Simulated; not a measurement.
# Si2H2OF2 (SMILES F[Si]1(F)O[SiH2]1): RPA@PBE/def2-SVP

Aim: the vertical ionisation energy of Si2H2OF2 at RPA@PBE/def2-SVP, from 2 runs. 

The results are computed with an electronic-structure code.

75 further runs of the same task are left out: 75 set aside as unsound or not needed.

## Step 1: The molecule

Si2H2OF2: 7 atoms, total charge 0, spin state singlet. SMILES: `F[Si]1(F)O[SiH2]1`. Geometry: relaxed at PBE0-D4/def2-TZVP.

Bond lengths: F1–Si2 1.578 Å, Si2–F3 1.578 Å, Si2–O4 1.648 Å, Si2–Si5 2.174 Å, O4–Si5 1.718 Å, Si5–H6 1.482 Å, Si5–H7 1.482 Å. Some angles: F1–Si2–F3 105.1°, F1–Si2–O4 114.7°, F1–Si2–Si5 127.3°, F3–Si2–O4 114.7°, F3–Si2–Si5 127.3°, O4–Si2–Si5 51.2°, Si2–O4–Si5 80.4°, Si2–Si5–O4 48.4°, Si2–Si5–H6 124.7°, Si2–Si5–H7 124.7°.

## Step 2: A single-point energy at RPA@PBE/def2-SVP

Input file input.yaml:

```yaml
crystal:
  periodic: [false, false, false]
  atoms:
    - {symbol: F, position_ang: [0.424200, -1.612100, 1.693800]}
    - {symbol: Si, position_ang: [0.037900, -1.026000, 0.280100]}
    - {symbol: F, position_ang: [-0.194200, -2.288000, -0.639100]}
    - {symbol: O, position_ang: [1.103500, 0.077900, -0.322100]}
    - {symbol: Si, position_ang: [-0.304800, 1.058600, -0.232800]}
    - {symbol: H, position_ang: [-0.202300, 2.188800, 0.720000]}
    - {symbol: H, position_ang: [-0.802800, 1.532800, -1.545500]}
basis:
  gaussian:
    orbitals: def2-SVP
hamiltonian:
  xc: pbe
correlation:
  method: rpa
  frozen_orbitals: {F: 1, H: 0, O: 1, Si: 5}
accuracy: high
```

Started as:

```sh
dft run input.yaml --threads 1 --pin off --max-ram 3480MiB --events-out events.jsonl --progress --plain --runs-dir runs
```

Log:

```text
Warning: RAYON_NUM_THREADS=1 ignored (pool sized by the plan → 1); use --threads N
Functional definition: PBE
  name "PBE"
  parameter kappa = 0.804
  parameter beta = 0.06672455060314922
  exchange = pbe_x(kappa = kappa, mu = beta*pi^2/3)
  correlation = pbe_c(beta = beta)
1781 factors; integrals over basis functions are off by at most 3.9e-9 eV
mean field evaluation 1: about -23237.9136 eV, gradient 6.8e1 eV
mean field evaluation 2: about -23237.9083 eV, gradient 6.8e1 eV
mean field evaluation 4: about -23243.8494 eV, gradient 2.9e1 eV
mean field evaluation 8: about -23245.7315 eV, gradient 4.1e-1 eV
mean field evaluation 16: about -23245.7291 eV, gradient 4.1e-4 eV
mean field -23245.72913492 eV, -854.2647891873 hartree, gradient 1.2e-8 eV, S^2 0.000000; 0 other end points of the search recorded, 0 dependent functions left out
13 core orbitals not correlated: weight in the atoms' cores, before any rotation towards them, 1.000 or more for the frozen orbitals, at most 0.000 for the correlated occupied ones
reference -23196.08559186 eV, -852.4404226294 hartree; 15, 15 occupied and 60, 60 virtual orbitals, 1781 factors
Total energy: -23226.58182737 eV, -853.5611386134 hartree
```

Wall time 12 s (1 thread of Arm Neoverse V2, shared host); peak memory 0.29 GiB.

## Step 3: The doublet cation, same level

Input file in.yaml:

```yaml
crystal:
  periodic: [false, false, false]
  atoms:
    - {symbol: F, position_ang: [0.424200, -1.612100, 1.693800]}
    - {symbol: Si, position_ang: [0.037900, -1.026000, 0.280100]}
    - {symbol: F, position_ang: [-0.194200, -2.288000, -0.639100]}
    - {symbol: O, position_ang: [1.103500, 0.077900, -0.322100]}
    - {symbol: Si, position_ang: [-0.304800, 1.058600, -0.232800]}
    - {symbol: H, position_ang: [-0.202300, 2.188800, 0.720000]}
    - {symbol: H, position_ang: [-0.802800, 1.532800, -1.545500]}
basis:
  gaussian: {orbitals: def2-SVP}
total_charge: 1
magnetization: {spin_polarized: true, initial_magnetization: 1}
hamiltonian: {xc: pbe}
correlation: {method: rpa, frozen_orbitals: {F: 1, H: 0, O: 1, Si: 5}}
accuracy: high
```

Started as:

```sh
dft run in.yaml --threads 1 --pin off --max-ram 3480MiB --events-out events.jsonl --progress --plain --runs-dir runs
```

Log, cut to the lines that bear on the results:

```text
Warning: RAYON_NUM_THREADS=1 ignored (pool sized by the plan → 1); use --threads N
Functional definition: PBE
  name "PBE"
[...]
1779 factors; integrals over basis functions are off by at most 3.9e-9 eV
[...]
mean field -23236.05112182 eV, -853.9091287657 hartree, gradient 8.7e-8 eV, S^2 0.751675; 1 other end points of the search recorded, 0 dependent functions left out
13 core orbitals not correlated: weight in the atoms' cores, before any rotation towards them, 1.000 or more for the frozen orbitals, at most 0.000 for the correlated occupied ones
reference -23186.41392760 eV, -852.0849955236 hartree; 15, 14 occupied and 60, 61 virtual orbitals, 1779 factors
Total energy: -23216.77451304 eV, -853.2007264592 hartree
```

Wall time 19 s (1 thread of Arm Neoverse V2, shared host); peak memory 0.35 GiB.

## Step 4: Outcome

Level: RPA@PBE/def2-SVP, 13 core orbitals frozen.

```
                                          quantity          value
                    singlet Si2H2OF2: total energy  -853.56114 Eh
singlet Si2H2OF2: RPA correlation energy (valence)    -1120.7 mEh
                      doublet cation: total energy  -853.20073 Eh
  doublet cation: RPA correlation energy (valence)    -1115.7 mEh
 doublet cation: ⟨S²⟩ of the reference determinant          0.752
vertical ionisation energy (to the doublet cation)       9.807 eV
```

The vertical ionisation energy comes to 9.81 eV (946 kJ/mol).
